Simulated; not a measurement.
# CdH12O6 (+2): geometry at several levels

Aim: geometry at several levels, for CdH12O6 (+2), with the cost of each level. Charge +2.

Method: the levels named in each step.

**1. The structure to begin with**

Bond lengths (14 of 18 bonds, heavy atoms first): O1–Cd7 2.169 Å, O2–Cd7 2.172 Å, O3–Cd7 2.163 Å, O4–Cd7 2.177 Å, O5–Cd7 2.157 Å, O6–Cd7 2.175 Å, O1–H8 0.968 Å, O1–H9 0.968 Å, O2–H10 0.968 Å, O2–H11 0.968 Å, O3–H12 0.968 Å, O3–H13 0.968 Å, O4–H14 0.968 Å, O4–H15 0.968 Å. Angles (14 of 33 angles, heavy atoms first): O1–Cd7–O2 178.6°, O1–Cd7–O3 88.0°, O1–Cd7–O4 91.5°, O1–Cd7–O5 90.0°, O1–Cd7–O6 88.1°, O2–Cd7–O3 92.3°, O2–Cd7–O4 87.2°, O2–Cd7–O5 89.8°, O2–Cd7–O6 93.3°, O3–Cd7–O4 89.6°, O3–Cd7–O5 177.7°, O3–Cd7–O6 90.2°, O4–Cd7–O5 89.4°, O4–Cd7–O6 179.5°.

Coordinates:

```xyz
19

O     1.6755   -0.0435    1.3662
O    -1.7107    0.0261   -1.3487
O     0.9119   -1.6492   -1.0606
O    -1.1169   -1.4086    1.2159
O    -0.8723    1.6295    1.1133
O     1.1271    1.4106   -1.2243
Cd   -0.0022    0.0051   -0.0080
H     2.4540   -0.5960    1.2057
H     1.6453    0.1055    2.3222
H    -1.8716    0.5474   -2.1477
H    -2.3478   -0.7019   -1.3747
H     0.5320   -2.5370   -1.1251
H     1.4865   -1.5499   -1.8334
H    -0.7323   -2.1284    1.7363
H    -1.9231   -1.1498    1.6850
H    -0.3624    2.3648    1.4824
H    -1.7528    1.9863    0.9267
H     1.9720    1.7740   -0.9235
H     0.9139    1.8760   -2.0450
```

**2. A rough first relaxation, PBE-D4/def2-SVP**

The input, input.yaml:

```yaml
crystal:
  periodic: [false, false, false]
  atoms:
    - { symbol: O, position_ang: [1.67549, -0.04346, 1.36617] }
    - { symbol: O, position_ang: [-1.71065, 0.02609, -1.34866] }
    - { symbol: O, position_ang: [0.91187, -1.64917, -1.06056] }
    - { symbol: O, position_ang: [-1.11687, -1.40858, 1.21589] }
    - { symbol: O, position_ang: [-0.87231, 1.62953, 1.1133] }
    - { symbol: O, position_ang: [1.12714, 1.41059, -1.22426] }
    - { symbol: Cd, position_ang: [-0.00221, 0.00506, -0.00799] }
    - { symbol: H, position_ang: [2.45401, -0.59597, 1.20566] }
    - { symbol: H, position_ang: [1.64531, 0.10553, 2.32215] }
    - { symbol: H, position_ang: [-1.87157, 0.54742, -2.14772] }
    - { symbol: H, position_ang: [-2.34778, -0.70191, -1.37467] }
    - { symbol: H, position_ang: [0.53196, -2.53701, -1.12512] }
    - { symbol: H, position_ang: [1.48653, -1.5499, -1.83335] }
    - { symbol: H, position_ang: [-0.73226, -2.12841, 1.73629] }
    - { symbol: H, position_ang: [-1.92315, -1.14976, 1.68503] }
    - { symbol: H, position_ang: [-0.36239, 2.36478, 1.48243] }
    - { symbol: H, position_ang: [-1.75275, 1.98628, 0.92674] }
    - { symbol: H, position_ang: [1.97198, 1.77397, -0.92353] }
    - { symbol: H, position_ang: [0.91393, 1.87604, -2.04504] }
total_charge: 2
basis:
  gaussian: { orbitals: def2-SVP }
hamiltonian:
  xc: pbe
  dispersion: d4
relax:
  f_tol: 0.03
  max_steps: 200
```

Command:

```sh
$ dft run input.yaml --threads 4 --pin off --max-ram 10240MiB --backend cpu --events-out ev --progress --plain --runs-dir out
```

Output (excerpt; [...] marks lines left out):

```text
Warning: RAYON_NUM_THREADS=4 ignored (pool sized by the plan → 4); use --threads N
[...]
Functional definition: PBE
[...]
1862 factors; their error is unknown
[...]
mean field -17005.42138776 eV, -624.9377093116 hartree, gradient 3.4e-5 eV, S^2 0.000000; 0 other end points of the search recorded, 0 dependent functions left out
[...]
reference -17005.42144549 eV, -624.9377114329 hartree; 39, 39 occupied and 136, 136 virtual orbitals, 1862 factors
relax step   1: F+E_penalty+E_count = -17005.76125823 eV  Δ(F+E_penalty+E_count) = +0.000e0 eV  max|allowed force component| = 5.972e-1 eV/Å  Δτ_max = 0.0000 Å  (27 SCF iters, accepted)
[...]
relax step   3: F+E_penalty+E_count = -17006.38838371 eV  Δ(F+E_penalty+E_count) = -2.112e-2 eV  max|allowed force component| = 4.048e-1 eV/Å  Δτ_max = 0.1043 Å  (27 SCF iters, accepted)
[...]
relax step   5: F+E_penalty+E_count = -17006.42658778 eV  Δ(F+E_penalty+E_count) = -2.555e-2 eV  max|allowed force component| = 3.483e-2 eV/Å  Δτ_max = 0.1749 Å  (27 SCF iters, accepted)
[...]
relax step   7: F+E_penalty+E_count = -17006.41619613 eV  Δ(F+E_penalty+E_count) = +1.256e-2 eV  max|allowed force component| = 9.934e-1 eV/Å  Δτ_max = 0.1952 Å  (27 SCF iters, rejected (line search))
[...]
relax step   9: F+E_penalty+E_count = -17006.43511983 eV  Δ(F+E_penalty+E_count) = -6.059e-4 eV  max|allowed force component| = 2.052e-1 eV/Å  Δτ_max = 0.0975 Å  (27 SCF iters, accepted)
[...]
Atom 2 at     1.159208    -1.699505    -1.069036 Å, force    -0.000007     0.000027    -0.000463 eV/Å
Atom 3 at    -1.379145    -1.396015     1.242148 Å, force     0.000894    -0.000692    -0.000741 eV/Å
Atom 4 at    -1.128876     1.626070     1.202460 Å, force     0.000535     0.000051     0.000228 eV/Å
Atom 5 at     1.353692     1.275544    -1.383533 Å, force    -0.000351     0.000147     0.000498 eV/Å
Atom 6 at    -0.002683    -0.002877     0.000354 Å, force     0.000188     0.000287     0.000110 eV/Å
Atom 7 at     2.518063    -0.746853     1.209609 Å, force    -0.000155    -0.000167    -0.000294 eV/Å
Atom 8 at     2.073733     0.374995     2.196585 Å, force     0.000382    -0.000487    -0.000165 eV/Å
Atom 9 at    -2.032400     0.413562    -2.233185 Å, force    -0.000176    -0.000256    -0.000232 eV/Å
Atom 10 at    -2.620115    -0.507670    -1.121083 Å, force     0.000607     0.000686    -0.000343 eV/Å
Atom 11 at     0.938244    -2.644134    -1.196680 Å, force     0.000427    -0.000344     0.000585 eV/Å
Atom 12 at     1.661290    -1.435775    -1.867502 Å, force     0.000074    -0.000233    -0.000126 eV/Å
Atom 13 at    -1.293421    -2.349062     1.446722 Å, force    -0.000021     0.000978     0.001892 eV/Å
Atom 14 at    -1.823920    -0.999580     2.019404 Å, force    -0.002173     0.000562    -0.001188 eV/Å
Atom 15 at    -0.798866     2.296707     1.833899 Å, force     0.000366     0.000534     0.000191 eV/Å
Atom 16 at    -1.895331     2.039825     0.754709 Å, force    -0.000453    -0.000535     0.000724 eV/Å
Atom 17 at     2.171918     1.627321    -0.976055 Å, force    -0.000200     0.000406    -0.000254 eV/Å
Atom 18 at     1.122121     1.906669    -2.094606 Å, force    -0.000657     0.000655     0.000198 eV/Å
Dipole moment:    -0.000635    -0.000725    -0.001313 e Å
```

It took 3.4 min on 4 threads of Intel Xeon at 2.50GHz (Skylake/Cascade Lake), shared host; peak memory 0.29 GiB.

Step by step:

| step | E - E(step 1) (eV) | largest force component (eV/Å) |
| --- | --- | --- |
| 1 | 0.0000 | 0.5972 |
| 2 | -0.6060 | 0.2691 |
| 3 | -0.6271 | 0.4048 |
| 4 | -0.6398 | 0.4896 |
| 5 | -0.6653 | 0.0348 |
| 6 | -0.6675 | 0.0586 |
| 7 | -0.6549 | 0.9934 |
| 8 | -0.6733 | 0.0082 |
| 9 | -0.6739 | 0.2052 |
| 10 | -0.6710 | 0.2453 |
| 11 | -0.6751 | 0.0022 |

Step 1 is the start. Steps 7, 10 were tried and not accepted.

Before: Bond lengths (14 of 18 bonds, heavy atoms first): O1–Cd7 2.169 Å, O2–Cd7 2.172 Å, O3–Cd7 2.163 Å, O4–Cd7 2.177 Å, O5–Cd7 2.157 Å, O6–Cd7 2.175 Å, O1–H8 0.968 Å, O1–H9 0.968 Å, O2–H10 0.968 Å, O2–H11 0.968 Å, O3–H12 0.968 Å, O3–H13 0.968 Å, O4–H14 0.968 Å, O4–H15 0.968 Å. Angles (14 of 33 angles, heavy atoms first): O1–Cd7–O2 178.6°, O1–Cd7–O3 88.0°, O1–Cd7–O4 91.5°, O1–Cd7–O5 90.0°, O1–Cd7–O6 88.1°, O2–Cd7–O3 92.3°, O2–Cd7–O4 87.2°, O2–Cd7–O5 89.8°, O2–Cd7–O6 93.3°, O3–Cd7–O4 89.6°, O3–Cd7–O5 177.7°, O3–Cd7–O6 90.2°, O4–Cd7–O5 89.4°, O4–Cd7–O6 179.5°.

After: Bond lengths (14 of 18 bonds, heavy atoms first): O1–Cd7 2.321 Å, O2–Cd7 2.320 Å, O3–Cd7 2.318 Å, O4–Cd7 2.319 Å, O5–Cd7 2.317 Å, O6–Cd7 2.321 Å, O1–H8 0.979 Å, O1–H9 0.979 Å, O2–H10 0.979 Å, O2–H11 0.979 Å, O3–H12 0.978 Å, O3–H13 0.979 Å, O4–H14 0.979 Å, O4–H15 0.979 Å. Angles (14 of 33 angles, heavy atoms first): O1–Cd7–O2 175.4°, O1–Cd7–O3 81.4°, O1–Cd7–O4 101.6°, O1–Cd7–O5 96.0°, O1–Cd7–O6 80.8°, O2–Cd7–O3 101.9°, O2–Cd7–O4 81.3°, O2–Cd7–O5 80.8°, O2–Cd7–O6 96.5°, O3–Cd7–O4 96.0°, O3–Cd7–O5 176.2°, O3–Cd7–O6 80.5°, O4–Cd7–O5 81.7°, O4–Cd7–O6 175.5°.

**3. Relaxation, HF/def2-SVP**

The input, input.yaml:

```yaml
crystal:
  periodic: [false, false, false]
  atoms:
    - { symbol: O, position_ang: [1.92340809, 0.02670638, 1.29455772] }
    - { symbol: O, position_ang: [-1.92064087, 0.15519083, -1.29600852] }
    - { symbol: O, position_ang: [1.15920833, -1.69950509, -1.06903605] }
    - { symbol: O, position_ang: [-1.37914454, -1.39601523, 1.24214778] }
    - { symbol: O, position_ang: [-1.12887636, 1.62606978, 1.20246042] }
    - { symbol: O, position_ang: [1.35369152, 1.27554357, -1.38353324] }
    - { symbol: Cd, position_ang: [-0.0026829, -0.00287737, 0.00035358] }
    - { symbol: H, position_ang: [2.5180629, -0.74685275, 1.20960903] }
    - { symbol: H, position_ang: [2.07373313, 0.37499492, 2.19658531] }
    - { symbol: H, position_ang: [-2.03239954, 0.4135617, -2.23318482] }
    - { symbol: H, position_ang: [-2.62011547, -0.50767, -1.12108326] }
    - { symbol: H, position_ang: [0.93824421, -2.64413366, -1.19667972] }
    - { symbol: H, position_ang: [1.66128986, -1.43577505, -1.86750207] }
    - { symbol: H, position_ang: [-1.29342135, -2.34906155, 1.44672214] }
    - { symbol: H, position_ang: [-1.82391989, -0.99957964, 2.01940423] }
    - { symbol: H, position_ang: [-0.79886574, 2.29670717, 1.83389859] }
    - { symbol: H, position_ang: [-1.89533056, 2.03982542, 0.75470945] }
    - { symbol: H, position_ang: [2.17191794, 1.6273211, -0.97605461] }
    - { symbol: H, position_ang: [1.12212123, 1.90666946, -2.09460598] }
total_charge: 2
basis:
  gaussian: { orbitals: def2-SVP }
hamiltonian:
  xc: hf
relax:
  f_tol: 0.004
  max_steps: 150
```

Command:

```sh
$ dft run input.yaml --threads 4 --pin off --max-ram 10240MiB --backend cpu --events-out ev --progress --plain --runs-dir out
```

Output (excerpt; [...] marks lines left out):

```text
Warning: RAYON_NUM_THREADS=4 ignored (pool sized by the plan → 4); use --threads N
[...]
Functional definition: HF
[...]
1872 factors; integrals over basis functions are off by at most 4.9e-4 eV
[...]
mean field -16931.74088536 eV, -622.2300007908 hartree, gradient 2.9e-5 eV, S^2 0.000000; 0 other end points of the search recorded, 0 dependent functions left out
[...]
reference -16931.74088536 eV, -622.2300007908 hartree; 39, 39 occupied and 136, 136 virtual orbitals, 1872 factors
relax step   1: F+E_penalty+E_count = -16931.74088536 eV  Δ(F+E_penalty+E_count) = +0.000e0 eV  max|allowed force component| = 1.805e0 eV/Å  Δτ_max = 0.0000 Å  (33 SCF iters, accepted)
[...]
relax step   4: F+E_penalty+E_count = -16932.02382212 eV  Δ(F+E_penalty+E_count) = -6.263e-2 eV  max|allowed force component| = 7.614e-1 eV/Å  Δτ_max = 0.0962 Å  (34 SCF iters, accepted)
[...]
Atom 9 at    -1.987914     0.551710    -2.256431 Å, force     0.000667     0.000085     0.000455 eV/Å
Atom 10 at    -2.629749    -0.432817    -1.291044 Å, force     0.000969     0.000408     0.000385 eV/Å
Atom 11 at     0.943397    -2.716724    -1.045246 Å, force     0.000349     0.000679     0.000046 eV/Å
Atom 12 at     1.636786    -1.632797    -1.856248 Å, force    -0.000646     0.000073     0.001443 eV/Å
Atom 13 at    -1.312111    -2.416356     1.336832 Å, force     0.000043     0.000482     0.000219 eV/Å
Atom 14 at    -1.836864    -1.158112     2.011359 Å, force     0.000494    -0.000722    -0.000391 eV/Å
Atom 15 at    -0.744105     2.214130     1.967700 Å, force    -0.000180    -0.000299    -0.000691 eV/Å
Atom 16 at    -1.834396     2.135241     0.910096 Å, force     0.000960    -0.000273     0.000440 eV/Å
Atom 17 at     2.117116     1.733187    -1.135997 Å, force    -0.000831    -0.001011     0.000507 eV/Å
Atom 18 at     1.041894     1.843250    -2.206042 Å, force    -0.000208    -0.000460     0.000485 eV/Å
Dipole moment:    -0.000755     0.000030    -0.000335 e Å
```

Run time: 7 min. Hardware: 4 threads of Intel Xeon at 2.50GHz (Skylake/Cascade Lake), shared host; peak memory 0.6 GiB.

The steps of the relaxation:

```
step  energy from step 1 (eV)  largest force component (eV/Å)
   1                   0.0000                          1.8051
   2                   0.1960                          2.6313
   3                  -0.2203                          0.4526
   4                  -0.2829                          0.7614
   5                  -0.3416                          0.0170
   6                  -0.3449                          0.0069
   7                  -0.3454                          0.0221
   8                  -0.3455                          0.0257
   9                  -0.3458                          0.0014
  10                  -0.3458                          0.0084
  11                  -0.3459                          0.0117
  12                  -0.3459                          0.0121
  13                  -0.3459                          0.0107
  14                  -0.3459                          0.0066
  15                  -0.3459                          0.0015
```

Step 1 is the start. Step 2 was tried and not accepted.

Before: Bond lengths (14 of 18 bonds, heavy atoms first): O1–Cd7 2.321 Å, O2–Cd7 2.320 Å, O3–Cd7 2.318 Å, O4–Cd7 2.319 Å, O5–Cd7 2.317 Å, O6–Cd7 2.321 Å, O1–H8 0.979 Å, O1–H9 0.979 Å, O2–H10 0.979 Å, O2–H11 0.979 Å, O3–H12 0.978 Å, O3–H13 0.979 Å, O4–H14 0.979 Å, O4–H15 0.979 Å. Angles (14 of 33 angles, heavy atoms first): O1–Cd7–O2 175.4°, O1–Cd7–O3 81.4°, O1–Cd7–O4 101.6°, O1–Cd7–O5 96.0°, O1–Cd7–O6 80.8°, O2–Cd7–O3 101.9°, O2–Cd7–O4 81.3°, O2–Cd7–O5 80.8°, O2–Cd7–O6 96.5°, O3–Cd7–O4 96.0°, O3–Cd7–O5 176.2°, O3–Cd7–O6 80.5°, O4–Cd7–O5 81.7°, O4–Cd7–O6 175.5°.

After: Bond lengths (14 of 18 bonds, heavy atoms first): O1–Cd7 2.347 Å, O2–Cd7 2.347 Å, O3–Cd7 2.347 Å, O4–Cd7 2.347 Å, O5–Cd7 2.347 Å, O6–Cd7 2.347 Å, O1–H8 0.952 Å, O1–H9 0.951 Å, O2–H10 0.951 Å, O2–H11 0.952 Å, O3–H12 0.951 Å, O3–H13 0.952 Å, O4–H14 0.951 Å, O4–H15 0.952 Å. Angles (14 of 33 angles, heavy atoms first): O1–Cd7–O2 176.5°, O1–Cd7–O3 85.4°, O1–Cd7–O4 97.1°, O1–Cd7–O5 92.3°, O1–Cd7–O6 85.4°, O2–Cd7–O3 97.1°, O2–Cd7–O4 85.4°, O2–Cd7–O5 85.4°, O2–Cd7–O6 92.3°, O3–Cd7–O4 92.3°, O3–Cd7–O5 176.5°, O3–Cd7–O6 85.4°, O4–Cd7–O5 85.4°, O4–Cd7–O6 176.5°.

[end of part 1 of 2]
